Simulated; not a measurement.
# BaMn2: one candidate structure, part 4 of 4

Aim: relax BaMn2 from this start, cubic Laves (C15) type (Fd-3m, No. 227), and see where it ends.

DFT PBE, scalar-relativistic, plane waves, PAW.

## (6) Variant: dispersion d3bj, accuracy low

Contents of input.yaml:

```yaml
crystal:
  lattice:
    - [0.0, 4.1359898814, 4.1359898814]
    - [4.1359898814, 0.0, 4.1359898814]
    - [4.1359898814, 4.1359898814, 0.0]
  atoms:
    - { symbol: Ba, position: [0.0, 0.0, 0.0], spin: -0.18 }
    - { symbol: Ba, position: [0.25, 0.25, 0.25], spin: -0.18 }
    - { symbol: Mn, position: [0.625, 0.625, 0.625], spin: 3.94 }
    - { symbol: Mn, position: [0.125, 0.625, 0.625], spin: 3.94 }
    - { symbol: Mn, position: [0.625, 0.625, 0.125], spin: 3.94 }
    - { symbol: Mn, position: [0.625, 0.125, 0.625], spin: 3.94 }
basis:
  ecutwfc: 420
kpoints:
  mp_grid: { grid: [8, 8, 8] }
hamiltonian:
  xc: pbe
  dispersion: d3bj
scf:
  occupations: { method: gaussian, width: 0.1 }
output:
  forces: true
  eigenvalues: true
  stress: true
magnetization:
  spin_polarized: true
accuracy: low
```

On the command line:

```console
$ dft run input.yaml --threads 1 --pin off --max-ram 2560MiB --backend cpu --events-out ev --progress --plain --runs-dir out
```

Standard output:

```text
Warning: RAYON_NUM_THREADS=1 ignored (pool sized by the plan → 1); use --threads N
Engine: dft, x86_64-unknown-linux-gnu
Pseudopotentials: kind: paw
Pseudopotential: Ba, paw, valence charge 10, recommended cutoff 420 eV (normal), Ba.paw
Pseudopotential: Mn, paw, valence charge 15, recommended cutoff 420 eV (normal), Mn.paw
Functional definition: PBE
  parameter kappa = 0.804
  parameter beta = 0.06672455060314922
  exchange = pbe_x(kappa = kappa, mu = beta*pi^2/3)
  correlation = pbe_c(beta = beta)
Crystal: 6 atoms, lattice volume = 141.504 Å³
Basis set: ecut = 420 eV, 2733 PW (Γ), exchange–correlation on 80×80×80 points (8 copies of the dense FFT grid, shifted against one another)
Bands: 58, of which v1, the nominal top of the filled ones, is band 40 counted from 1 (39 counted from 0)
Symmetry: 48 space group operations
Space group: Fd-3m (ITA 227), of the structure as read, at distance tolerance 5.2e-5 Å
Magnetic group: BNS 227.128 (UNI 1630), of the structure as read, at distance tolerance 5.2e-5 Å
k-points: 29 of 512
Non-local potential: Ba, projectors of the file, l = 0: 3, l = 1: 2, l = 2: 2, l = 3: 2
Non-local potential: Mn, projectors of the file, l = 0: 3, l = 1: 2, l = 2: 3, l = 3: 1
PAW form: soft (Blöchl's): semilocal exchange-correlation on the pseudo side does not see the compensation charge
PAW one-centre angular grid: Ba, 194 points (default); XC on 64 Gauss nodes
PAW one-centre angular grid: Mn, 590 points (default); XC on 64 Gauss nodes
Initial density: superposition of atomic densities (chi_scale 0.1, normalization cell, long waves kept (reshape's long-wave potential 0.00 eV rms))
Starting moments: Σ|m| = 16.12 μB on 6 of 6 sites
Initial wavefunctions: pseudopotential atomic-orbital guess
Functional: x = pbe(κ = 0.804, μ = 0.2195149727645171), c = pbe(β = 0.06672455060314922)
SCF iter   1: F=—  HF=-27492.743607 eV  |F-HF|=—  |Δ(HF+E_count)|=         —  Δρ=4.74e-2 (↑4.74e-2 ↓2.47e-2)  dr2=9.17e0  dr2_m=2.60e-1  M=14.392 μB ∫|m|=15.484 μB  β_m=0.30  ethr=3.10e-3  ⟨swp⟩=9.1  Hψ=15478  notcnv=0
Mixer restart at iter 1: flushing history
preconditioner: auto → Kerker (q_TF=auto, 2.481 Å⁻¹)  [metal: Δε(μ)=0.002 eV  Ē_g=7.387 eV  σ=0.100 eV  W_gap=0.01  n_scr=26 (ndim 8)  ℏωp=20.7 eV  f_vac=0.000  D(μ)=10.41/eV (n_scr^D=112)]
spin=Collinear: Kerker preconditioning applied to the charge; magnetization (m = ρ↑ − ρ↓) channel mixes plain (no charge-response kernel on spin).
SCF iter   2: F=—  HF=-27490.473840 eV  |F-HF|=—  |Δ(HF+E_count)|=    2.27e0  Δρ=1.27e-2 (↑8.63e-3 ↓1.27e-2)  dr2=1.15e0  dr2_m=5.37e-2  M=14.643 μB ∫|m|=15.852 μB  β_m=0.33  ethr=3.10e-3  ⟨swp⟩=3.4  Hψ=6629  notcnv=0  defer=323
SCF iter   3: F=—  HF=-27490.509663 eV  |F-HF|=—  |Δ(HF+E_count)|=   3.58e-2  Δρ=9.53e-3 (↑9.53e-3 ↓6.62e-3)  dr2=2.23e-1  dr2_m=3.32e-2  M=14.522 μB ∫|m|=15.761 μB  β_m=0.61  ethr=1.43e-3  ⟨swp⟩=2.1  Hψ=4994  notcnv=0  defer=316
SCF iter   4: F=—  HF=-27491.213365 eV  |F-HF|=—  |Δ(HF+E_count)|=   7.04e-1  Δρ=6.90e-3 (↑5.13e-3 ↓6.90e-3)  dr2=1.50e-1  dr2_m=5.23e-3  M=14.141 μB ∫|m|=15.447 μB  β_m=0.80  ethr=2.79e-4  ⟨swp⟩=2.7  Hψ=6527  notcnv=0  defer=311
SCF iter   5: F=—  HF=-27491.444518 eV  |F-HF|=—  |Δ(HF+E_count)|=   2.31e-1  Δρ=1.67e-3 (↑1.67e-3 ↓9.90e-4)  dr2=1.44e-2  dr2_m=4.65e-4  M=14.034 μB ∫|m|=15.354 μB  β_m=0.85  ethr=1.87e-4  ⟨swp⟩=2.3  Hψ=5380  notcnv=0  defer=311
SCF iter   6: F=—  HF=-27491.453480 eV  |F-HF|=—  |Δ(HF+E_count)|=   8.96e-3  Δρ=1.31e-3 (↑1.31e-3 ↓9.63e-4)  dr2=9.93e-3  dr2_m=9.17e-5  M=14.027 μB ∫|m|=15.350 μB  β_m=0.93  ethr=1.80e-5  ⟨swp⟩=1.4  Hψ=4137  notcnv=0  defer=311
SCF iter   7: F=—  HF=-27491.454915 eV  |F-HF|=—  |Δ(HF+E_count)|=   1.43e-3  Δρ=3.08e-4 (↑7.33e-5 ↓3.08e-4)  dr2=8.91e-5  dr2_m=3.40e-5  M=14.022 μB ∫|m|=15.361 μB  β_m=0.96  ethr=1.24e-5  ⟨swp⟩=2.0  Hψ=5019  notcnv=0  defer=324
SCF iter   8: F=—  HF=-27491.454968 eV  |F-HF|=—  |Δ(HF+E_count)|=   5.26e-5  Δρ=1.37e-4 (↑1.16e-4 ↓1.37e-4)  dr2=1.39e-5  dr2_m=1.57e-5  M=14.021 μB ∫|m|=15.369 μB  β_m=0.98  ethr=1.11e-7  ⟨swp⟩=2.1  Hψ=5820  notcnv=0  defer=324
SCF iter   9: F=—  HF=-27491.454988 eV  |F-HF|=—  |Δ(HF+E_count)|=   2.08e-5  Δρ=8.46e-5 (↑3.26e-5 ↓8.46e-5)  dr2=1.53e-5  dr2_m=1.40e-6  M=14.021 μB ∫|m|=15.373 μB  β_m=0.99  ethr=1.74e-8  ⟨swp⟩=2.0  Hψ=5797  notcnv=0  defer=324
SCF iter  10: F=—  HF=-27491.454990 eV  |F-HF|=—  |Δ(HF+E_count)|=   1.40e-6  Δρ=1.86e-5 (↑1.86e-5 ↓1.67e-5)  dr2=3.82e-7  dr2_m=3.42e-7  M=14.021 μB ∫|m|=15.374 μB  β_m=1.00  ethr=1.74e-8  ⟨swp⟩=2.5  Hψ=5278  notcnv=0  defer=323
SCF iter  11: F=—  HF=-27491.454990 eV  |F-HF|=—  |Δ(HF+E_count)|=   1.98e-7  Δρ=7.87e-6 (↑7.87e-6 ↓6.73e-6)  dr2=2.22e-7  dr2_m=6.79e-9  M=14.021 μB ∫|m|=15.374 μB  β_m=1.00  ethr=4.77e-10  ⟨swp⟩=2.0  Hψ=5702  notcnv=0  defer=323
SCF iter  12: F=—  HF=-27491.454990 eV  |F-HF|=—  |Δ(HF+E_count)|=   2.32e-9  Δρ=9.81e-7 (↑3.83e-7 ↓9.81e-7)  dr2=1.80e-9  dr2_m=2.36e-10  M=14.021 μB ∫|m|=15.374 μB  β_m=1.00  ethr=2.78e-10  ⟨swp⟩=2.5  Hψ=5288  notcnv=0  defer=323
SCF iter  13: F=-27491.454990 eV  HF=-27491.454990 eV  |F-HF|=3.53e-10  |Δ(HF+E_count)|=  3.93e-10  Δρ=3.00e-7 (↑2.91e-7 ↓3.00e-7)  dr2=4.77e-10  dr2_m=8.48e-12  M=14.021 μB ∫|m|=15.374 μB  ethr=2.25e-12  ⟨swp⟩=9.7  Hψ=14816  notcnv=0
SCF 1 converged in 13 iterations: F = -27491.454990 eV  dr2 = 4.77e-10
SCF converged after 13 iterations
Magnetization: 14.0209 μB (47.0104 up, 32.9896 down)
Absolute magnetization: 15.3756 μB (∫|ρ↑−ρ↓|, with the PAW one-centre terms)
Spin contamination: 0.8204 ħ² per cell (⟨S²⟩ above its minimum at these occupations)
Per-site moments (μB) at R_I (Å): [(-0.16648600011310766, 1.4146199278726275), (-0.16648600011310635, 1.4146199278726277), (3.5824342316492164, 1.2063919279734647), (3.5824342316492177, 1.2063919279734647), (3.58243423164922, 1.2063919279734647), (3.5824342316492164, 1.2063919279734647)]
Free energy (F): -27491.454990 eV
Harris-Foulkes:  -27491.454990 eV  (|F-HF|=3.53e-10)
Internal energy: -27491.391730 eV  (E = F + TS)
E sigma→0 (E₀):  -27491.423360 eV
Entropy (-TS):   -0.063260 eV (-10.543 meV/atom)
Fermi energy:    11.539945 eV
--- Per-component energies (eV) ---
  E_band       = -1182.694127
  E_kinetic    = 1543.757970
  E_local      = -10403.609720  (includes V_loc(G=0)·N_el)
  E_nonlocal   = 1111.574645
  E_hartree    = 4351.473768
  E_xc         = -782.281112
  E_vxc        = -841.988201  (∫ρ·V_xc dr)
  E_paw        = -15670.560062  (= ΣΔE_a)
  E_vpaw       = -1295.373836  (= ΣTr[D̂ρ^β])
  E_aug_tail   = -0.000043  (compensation charges beyond the density's cutoff)
  E_ewald      = -7640.116540
  E_disp       = -1.630636  (pairwise vdW)
  E_smearing   = -0.063260  (= −TS)
  E_closure    = -0.000000  (closes the sum)
  Σ components = -27491.454990   (vs F -27491.454990, Δ=0.00e0)
--- Forces (eV/Å), atoms counted from 1 ---
  atom   1  Ba    -0.00000000    -0.00000000     0.00000000
  atom   2  Ba    -0.00000000    -0.00000000    -0.00000000
  atom   3  Mn     0.00000000    -0.00000000    -0.00000000
  atom   4  Mn     0.00000000    -0.00000000    -0.00000000
  atom   5  Mn     0.00000000     0.00000000     0.00000000
  atom   6  Mn     0.00000000     0.00000000    -0.00000000
  max |Σ_I F_I| component: 2.66e-17 eV/Å
--- Stress (GPa, compression-positive) ---
       -1.887683      -0.000000       0.000000
        0.000000      -1.887683       0.000000
        0.000000      -0.000000      -1.887683
  P = ⅓ Tr σ = -1.8877 GPa (-18.877 kbar)
--- Band table (eV; the first three rows and the last of 58) ---
  k-point 0 ↑: bands = ["-69.2926", "-69.2811", "-69.2811", "-69.2811", "-38.1329", "-38.1329", "-38.1316", "-38.1316", "-38.1316", "-38.0955", "-38.0955", "-38.0955", "-37.9300", "-37.8317", "-37.8317", "-37.8317", "-16.1208", "-15.7641", "-1.7164", "-1.7164", "-1.7164", "-0.9831", "-0.9831", "-0.9831", "5.8341", "8.1474", "8.1474", "8.1474", "8.2855", "8.7033", "8.7033", "8.9678", "8.9678", "8.9678", "9.7028", "9.7028", "9.7028", "9.8285", "9.8285", "9.9475", "9.9475", "9.9475", "10.6156", "10.6156", "10.6156", "11.0699", "11.0699", "11.5374", "12.0404", "12.0404", "12.0404", "13.2854", "13.2854", "13.2854", "16.8733", "16.8733", "16.8733", "17.2219"]
  k-point 1 ↑: bands = ["-69.2923", "-69.2814", "-69.2811", "-69.2811", "-38.1326", "-38.1326", "-38.1313", "-38.1305", "-38.1305", "-38.0967", "-38.0967", "-38.0955", "-37.9273", "-37.8347", "-37.8319", "-37.8319", "-16.1109", "-15.7746", "-1.7328", "-1.7328", "-1.7236", "-0.9874", "-0.9637", "-0.9637", "5.9828", "8.1715", "8.1715", "8.1799", "8.3413", "8.7220", "8.7220", "8.9161", "8.9552", "8.9552", "9.6517", "9.6517", "9.6984", "9.8155", "9.8155", "9.8964", "9.9129", "9.9129", "10.4333", "10.4333", "10.6156", "11.0706", "11.3108", "11.3108", "11.8115", "12.1271", "12.1271", "13.3493", "13.3493", "13.8258", "16.7361", "16.7361", "16.9450", "17.5169"]
  k-point 2 ↑: bands = ["-69.2914", "-69.2823", "-69.2811", "-69.2811", "-38.1324", "-38.1324", "-38.1307", "-38.1268", "-38.1268", "-38.1003", "-38.1003", "-38.0955", "-37.9199", "-37.8429", "-37.8322", "-37.8322", "-16.0838", "-15.8027", "-1.7692", "-1.7692", "-1.7557", "-0.9770", "-0.9202", "-0.9202", "6.3777", "8.2172", "8.2355", "8.2355", "8.5231", "8.7793", "8.7793", "8.7814", "8.9466", "8.9466", "9.5333", "9.5333", "9.6876", "9.7383", "9.7523", "9.7523", "9.8542", "9.8542", "10.1558", "10.1558", "10.1969", "10.6155", "11.6229", "11.7123", "11.7123", "12.2833", "12.2833", "13.5435", "13.5435", "14.6370", "16.5488", "16.5488", "16.8783", "17.2741"]
  k-point 28 ↓: bands = ["-65.5015", "-65.5015", "-65.4950", "-65.4950", "-34.3597", "-34.3597", "-34.3527", "-34.3527", "-34.3400", "-34.3400", "-34.3301", "-34.3301", "-34.2861", "-34.2861", "-34.2326", "-34.2326", "-16.0151", "-16.0151", "-2.1043", "-2.1043", "-1.4934", "-1.4934", "-0.8483", "-0.8483", "8.3913", "8.3913", "10.3210", "10.3210", "10.6086", "10.6086", "11.2459", "11.2459", "11.5377", "11.5377", "11.6605", "11.6605", "12.0278", "12.0278", "12.1666", "12.1666", "12.4562", "12.4562", "12.8684", "12.8684", "13.3459", "13.3459", "13.6559", "13.6559", "14.3900", "14.3900", "14.6540", "14.6540", "15.2234", "15.2234", "16.1588", "16.1588", "16.2990", "16.2990"]
```

It took 35 s on 1 thread of Intel Xeon Platinum 8488C (Sapphire Rapids), shared host; peak memory 0.71 GiB.

| run | ending | energy change | pressure (GPa) | gap (eV) | abs. moment (μB) | force (eV/Å) | cycles | time |
| --- | --- | --- | --- | --- | --- | --- | --- | --- |
| step 5 | converged | 0 | 0.0 | 0.00 | 15.38 | 0.00 | - | 71 s |
| variant | converged | -271.8 meV/atom (offset of the dispersion model) | -1.9 | 0.00 | 15.38 | 0.00 | 13 | 35 s |

Changing the dispersion term moves the energy by -271.8 meV/atom, and the pressure goes from 0.0 to -1.9 GPa. The dispersion term adds attraction between atoms and pulls the pressure down.

## (7) Results

The summary covers parts 1 to 4. Changes of volume or cell count from the first structure of part 1.

Formation energies count from the elements, computed with the same settings in runs not shown here.

```
                          quantity                                                                      value
               cell (conventional)  a = 8.272 Å, b = 8.272 Å, c = 8.272 Å, α = 90.00°, β = 90.00°, γ = 90.00°
                       space group                                                            Fd-3m (No. 227)
                            volume                                                              23.58 Å³/atom
                   gap on the mesh                                                               none (metal)
formation energy from the elements                                                             +0.787 eV/atom
                    largest moment                                                                    3.58 μB
```

The space group stayed Fd-3m, and from the first guess the volume went from 21.42 to 23.58 Å³/atom. The formation energy of +0.79 eV/atom is positive, so the elements lie lower than this structure; another structure of the compound can lie lower.
